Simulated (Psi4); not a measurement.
# InF3 (SMILES [F][In]([F])[F]): an attempt with Psi4

Wanted: energy and one-electron properties of InF3.

The results are computed with Psi4 1.11.

5 further runs of the same task are left out: 3 for a known fault of the program, 2 set aside as unsound or not needed.

## Step 1: The molecule

InF3: 4 atoms, total charge 0, spin state singlet. As SMILES, `[F][In]([F])[F]`. Geometry: a GFN2-xTB relaxation, a rough one for these elements and not checked as a minimum.

Bond lengths: In1–F2 1.964 Å, In1–F3 1.964 Å, In1–F4 1.963 Å. Angles: F2–In1–F3 119.8°, F2–In1–F4 120.1°, F3–In1–F4 120.2°.

## Step 2: The input as written

The input, f3in.py:

```python
import psi4

psi4.set_memory(1600000000)
psi4.set_num_threads(1)
psi4.core.set_output_file('f3in.out', False)

mol = psi4.geometry("""
0 1
In
F 1 1.964328
F 1 1.963781 2 119.75559
F 1 1.963111 3 120.17627 2 179.78728
symmetry c1
""")

options = {'basis': 'STO-3G', 'd_convergence': 1e-16, 'maxiter': 80, 'scf_type': 'pk', 'ddx': True, 'ddx_model': 'pcm', 'ddx_solvent': 'heptane', 'ddx_radii_set': 'uff'}
psi4.set_options(options)

energy_value, wavefunction = psi4.energy("hf-d3bj2b", return_wfn=True)
psi4.oeprop(wavefunction, "WIBERG_LOWDIN_INDICES", "MAYER_INDICES", "DIPOLE", "LOWDIN_CHARGES", "MULLIKEN_CHARGES", title="HF-D3BJ2B")
print('E =', round(energy_value, 9))
```

Run with:

```bash
$ python f3in.py
```

f3in.out:

```text
PCM or DDX continuum solvation does not make use of molecular symmetry: further calculations in C1 point group.

   => Loading Basis Set <=

    Name: STO-3G
    Role: ORBITAL
    Keyword: BASIS

   => HF-D3(BJ): Empirical Dispersion <=

        s6 =       1.000000
        s8 =       0.917100
        a1 =       0.338500
        a2 =       2.883000

         ---------------------------------------------------------
                                   SCF
                              RHF Reference
                        1 Threads,   1525 MiB Core
         ---------------------------------------------------------

  ==> Geometry <==

    Molecular point group: c1
    Full point group: C1

    Geometry (in Angstrom), charge = 0, multiplicity = 1:

       Center              X                  Y                   Z               Mass
    ------------   -----------------  -----------------  -----------------  -----------------
         IN           0.000696353184    -0.000655122139    -0.000677999185   114.903878776000
         F            0.000696353184    -0.000655122139     1.963650000815    18.998403162730
         F            0.000696353184     1.704202133687    -0.975304878159    18.998403162730
         F           -0.005604306738    -1.699584779871    -0.984244528751    18.998403162730

  Running in c1 symmetry.

[... 132 lines left out ...]
  ==> Iterations <==

                        Total Energy        Delta E     RMS |[F,P]|

   @RHF iter SAD: -5972.99531060595291   -5.97300e+03   0.00000e+00
   @RHF iter   1: -5976.93961008795031   -3.94430e+00   8.31483e-03 ADIIS/DIIS
   @RHF iter   2: -5976.99927570639920   -5.96656e-02   1.28357e-03 ADIIS/DIIS
   @RHF iter   3: -5977.00353674587495   -4.26104e-03   4.30380e-04 ADIIS/DIIS
   @RHF iter   4: -5977.00421715641551   -6.80411e-04   1.34177e-04 ADIIS/DIIS
   @RHF iter   5: -5977.00429338700178   -7.62306e-05   1.71237e-05 DIIS
   @RHF iter   6: -5977.00429458211420   -1.19511e-06   2.99174e-06 DIIS
   @RHF iter   7: -5977.00429461438216   -3.22680e-08   3.05440e-07 DIIS
   @RHF iter   8: -5977.00429461462682   -2.44654e-10   5.13455e-08 DIIS
   @RHF iter   9: -5977.00429461463682   -1.00044e-11   6.97866e-09 DIIS
[... 61 lines of further cycles ...]
   @RHF iter  71: -5977.00429461463955   -9.09495e-13   1.09330e-13 DIIS
   @RHF iter  72: -5977.00429461463773    1.81899e-12   1.07176e-13 DIIS
   @RHF iter  73: -5977.00429461463682    9.09495e-13   1.13797e-13 DIIS
   @RHF iter  74: -5977.00429461463591    9.09495e-13   1.06103e-13 DIIS
   @RHF iter  75: -5977.00429461464500   -9.09495e-12   1.08876e-13 DIIS
   @RHF iter  76: -5977.00429461463682    8.18545e-12   1.10721e-13 DIIS
   @RHF iter  77: -5977.00429461463955   -2.72848e-12   1.09388e-13 DIIS
   @RHF iter  78: -5977.00429461463955    0.00000e+00   1.09404e-13 DIIS
   @RHF iter  79: -5977.00429461463318    6.36646e-12   1.04602e-13 DIIS
   @RHF iter  80: -5977.00429461463773   -4.54747e-12   1.08620e-13 DIIS

PsiException: Could not converge SCF iterations in 80 iterations.

  Failed to converge.
```

The script printed:

```text
Traceback (most recent call last):
  File "f3in.py", line 19, in <module>
    energy_value, wavefunction = psi4.energy("hf-d3bj2b", return_wfn=True)
psi4.driver.p4util.exceptions.SCFConvergenceError: Could not converge SCF iterations in 80 iterations.
```

Wall time 11 s (1 thread of Intel Xeon 6975P-C (Granite Rapids), shared host); peak memory 0.21 GiB.

## Step 3: What went wrong

The iterations ended before the threshold was met.

The telling line is `psi4.driver.p4util.exceptions.SCFConvergenceError: Could not converge SCF iterations in 80 iterations.`. The cause is that the convergence threshold is tighter than the arithmetic can reach. To mend it: density convergence threshold at its default in place of 1e-16.
